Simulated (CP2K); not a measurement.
# C2H6FO2Si (SMILES CO[Si](F)OC): PM6

Aim: the vertical electron affinity of C2H6FO2Si at PM6, from 2 runs. 

Program for the calculation: CP2K 2026.2.

1 further run of the same task is left out (it didn't finish).

## Step 1: Starting point

The species is C2H6FO2Si (12 atoms), meant as a doublet with charge 0. As SMILES, `CO[Si](F)OC`. The shape comes from a force field and isn't a relaxed structure. This is one conformer, not always the lowest.

Bond lengths: C1–O2 1.462 Å, O2–Si3 1.647 Å, Si3–F4 1.650 Å, Si3–O5 1.689 Å, O5–C6 1.400 Å, C1–H7 1.059 Å, C1–H8 1.090 Å, C1–H9 1.062 Å, C6–H10 1.122 Å, C6–H11 1.068 Å, C6–H12 1.090 Å. Some angles: C1–O2–Si3 118.3°, O2–Si3–F4 108.8°, O2–Si3–O5 109.3°, F4–Si3–O5 103.4°, Si3–O5–C6 119.2°, O2–C1–H7 111.6°, O2–C1–H8 106.6°, O2–C1–H9 105.4°, O5–C6–H10 112.1°, O5–C6–H11 108.8°.

## Step 2: The energy at PM6

calc.inp reads:

```
&GLOBAL
    PROJECT_NAME calc
    RUN_TYPE ENERGY
    PRINT_LEVEL MEDIUM
&END
&FORCE_EVAL
    METHOD QS
    &DFT
        MULTIPLICITY 2
        LSD T
        &QS
            METHOD PM6
            EPS_DEFAULT 1.0E-10
            &SE
                &COULOMB
                    CUTOFF [angstrom] 50
                    RC_RANGE [angstrom] 0
                &END
                &EXCHANGE
                    CUTOFF [angstrom] 50
                    RC_RANGE [angstrom] 0
                &END
            &END
        &END
        &POISSON
            PERIODIC NONE
            POISSON_SOLVER ANALYTIC
        &END
        &SCF
            SCF_GUESS ATOMIC
            EPS_SCF 1.0E-06
            MAX_SCF 30
            &OT
                MINIMIZER DIIS
                PRECONDITIONER FULL_ALL
            &END
            &OUTER_SCF
                EPS_SCF 1.0E-06
                MAX_SCF 10
            &END
        &END
        &PRINT
            &MOMENTS
                PERIODIC F
                REFERENCE COM
                MAX_MOMENT 1
            &END
            &MO_CUBES
                NLUMO 1
                NHOMO -1
                WRITE_CUBE F
            &END
            &HIRSHFELD OFF
            &END
        &END
    &END
    &SUBSYS
        &CELL
            ABC 14.5 13.7 13.1
            PERIODIC NONE
        &END
        &COORD
            C     -1.446900    -1.331100     0.298100
            O     -1.491900    -0.033400    -0.374000
            Si    -0.736500     1.244000     0.340600
            F     -0.074300     0.741000     1.765700
            O      0.607800     1.686000    -0.581600
            C      1.690300     0.803100    -0.679200
            H     -0.451700    -1.671500     0.421200
            H     -1.967400    -1.207400     1.247500
            H     -2.042600    -1.978300    -0.297100
            H      2.142200     0.577800     0.322800
            H      2.446900     1.252900    -1.284600
            H      1.401100    -0.138200    -1.145500
        &END
        &TOPOLOGY
            &CENTER_COORDINATES
            &END
        &END
    &END
&END
```

Launch:

```sh
OMP_NUM_THREADS=1 cp2k.psmp calc.inp > calc.out
```

Standard output:

```text
CP2K| version string:                                       CP2K version 2026.2
[...]
 GLOBAL| Method name                                                        CP2K
[...]
 GLOBAL| Run type                                                         ENERGY
[...]
                             - Atoms:                                         12
[...]
                             - Spherical basis functions:                     35
[...]
 Number of electrons:                                                         19
[...]
     1 OT DIIS     0.15E+00    0.0     0.15371099       -45.8586504548 -4.59E+01
[...]
    10 OT DIIS     0.15E+00    0.0     0.00000045       -53.4807928069 -1.33E-09
  *** SCF run converged in    10 steps ***
  Core-core repulsion energy [eV]:                           3098.01786925454826
  Core Hamiltonian energy [eV]:                             -2425.06039380337461
  Two-electron integral energy [eV]:                        -4256.48771494675293
  Electronic energy [eV]:                                   -4553.30425127675153
  Total energy [eV]:                                        -1455.28638202220327
  Atomic reference energy [eV]:                              1447.78714386293268
  Heat of formation [kcal/mol]:                              -172.93655397639321
[...]
 SE_DIPOLE| Moment [Debye]         -0.39030374       2.61995194      -0.10888996
 SE_DIPOLE| Derivative [a.u.]       0.00000000       0.00000000       0.00000000
 *** WARNING in qs_scf_post_se.F:140 :: Printing of MO cube files not ***
 *** implemented for Semi-Empirical method.                           ***
 ENERGY| Total FORCE_EVAL ( QS ) energy [hartree]            -53.480792806925450
[...]
```

Wall time 2.4 s (1 thread of Intel Xeon Platinum 8259CL at 2.50GHz (Skylake/Cascade Lake), shared host); peak memory 0.19 GiB.

## Step 3: The singlet anion at the same level

calc.inp reads:

```
&FORCE_EVAL
  METHOD QUICKSTEP
  &DFT
    CHARGE -1
    ! Quickstep
    &QS
      METHOD PM6
      EPS_DEFAULT 1.0E-10
      &SE
        &COULOMB
          CUTOFF [angstrom] 50
          RC_RANGE [angstrom] 0
        &END COULOMB
        &EXCHANGE
          CUTOFF [angstrom] 50
          RC_RANGE [angstrom] 0
        &END EXCHANGE
      &END SE
    &END QS
    &POISSON
      PERIODIC NONE
      POISSON_SOLVER ANALYTIC
    &END POISSON
    ! self-consistent field
    &SCF
      SCF_GUESS ATOMIC
      EPS_SCF 1.0E-06
      MAX_SCF 80
      ADDED_MOS 2
      &DIAGONALIZATION
        ALGORITHM STANDARD
      &END DIAGONALIZATION
      &MIXING
        METHOD DIRECT_P_MIXING
        ALPHA 0.4
      &END MIXING
    &END SCF
    &PRINT
      &MOMENTS
        PERIODIC F
        REFERENCE COM
        MAX_MOMENT 1
      &END MOMENTS
      &MO ON
        ENERGIES T
        OCCUPATION_NUMBERS T
        NDIGITS 6
        &EACH
          QS_SCF 0
        &END EACH
        ADD_LAST NUMERIC
      &END MO
      &HIRSHFELD OFF
      &END HIRSHFELD
    &END PRINT
  &END DFT
  &SUBSYS
    &CELL
      ABC 14.5 13.7 13.1
      PERIODIC NONE
    &END CELL
    &COORD
      C     -1.446900    -1.331100     0.298100
      O     -1.491900    -0.033400    -0.374000
      Si    -0.736500     1.244000     0.340600
      F     -0.074300     0.741000     1.765700
      O      0.607800     1.686000    -0.581600
      C      1.690300     0.803100    -0.679200
      H     -0.451700    -1.671500     0.421200
      H     -1.967400    -1.207400     1.247500
      H     -2.042600    -1.978300    -0.297100
      H      2.142200     0.577800     0.322800
      H      2.446900     1.252900    -1.284600
      H      1.401100    -0.138200    -1.145500
    &END COORD
    &TOPOLOGY
      &CENTER_COORDINATES
      &END CENTER_COORDINATES
    &END TOPOLOGY
  &END SUBSYS
&END FORCE_EVAL
&GLOBAL
  PROJECT_NAME calc
  RUN_TYPE ENERGY
  PRINT_LEVEL MEDIUM
&END GLOBAL
```

Launch:

```sh
OMP_NUM_THREADS=1 cp2k.psmp calc.inp > calc.out
```

Standard output:

```text
CP2K| version string:                                       CP2K version 2026.2
[...]
 GLOBAL| Method name                                                        CP2K
[...]
 GLOBAL| Run type                                                         ENERGY
[...]
                             - Atoms:                                         12
[...]
                             - Spherical basis functions:                     35
[...]
 Number of electrons:                                                         38
[...]
     1 P_Mix/Diag. 0.40E+00    0.0     0.84111966       -45.5186668919 -4.55E+01
[...]
    19 DIIS/Diag.  0.19E-06    0.0     0.00000067       -53.5475929214 -1.44E-11
  *** SCF run converged in    19 steps ***
  Core-core repulsion energy [eV]:                           3098.01786925454826
  Core Hamiltonian energy [eV]:                             -2455.13235277137255
  Two-electron integral energy [eV]:                        -4199.97924412637803
  Electronic energy [eV]:                                   -4555.12197483456202
  Total energy [eV]:                                        -1457.10410558001331
  Atomic reference energy [eV]:                              1447.78714386293268
  Heat of formation [kcal/mol]:                              -214.85425834757535
[...]
 SE_DIPOLE| Moment [Debye]         -2.76755207       5.68369829       0.38996840
 SE_DIPOLE| Derivative [a.u.]       0.00000000       0.00000000       0.00000000
 ENERGY| Total FORCE_EVAL ( QS ) energy [hartree]            -53.547592921443410
[...]
```

Wall time 1.4 s (1 thread of Intel Xeon Platinum 8259CL at 2.50GHz (Skylake/Cascade Lake), shared host); peak memory 0.19 GiB.

## Step 4: Outcome

At PM6:

```
                                         quantity            value
                  doublet C2H6FO2Si: total energy     -53.48079 Eh
                 doublet C2H6FO2Si: dipole moment           2.65 D
             doublet C2H6FO2Si: heat of formation  -172.9 kcal/mol
                      singlet anion: total energy     -53.54759 Eh
                       singlet anion: HOMO energy         -2.01 eV
                       singlet anion: LUMO energy          5.54 eV
                     singlet anion: HOMO–LUMO gap          7.55 eV
                 singlet anion: heat of formation  -214.9 kcal/mol
vertical electron affinity (to the singlet anion)         1.818 eV
```

What this shows: At fixed nuclei the extra electron is bound by 1.82 eV (42 kcal/mol). A minimal valence basis can't be trusted even for the sign of an electron affinity.
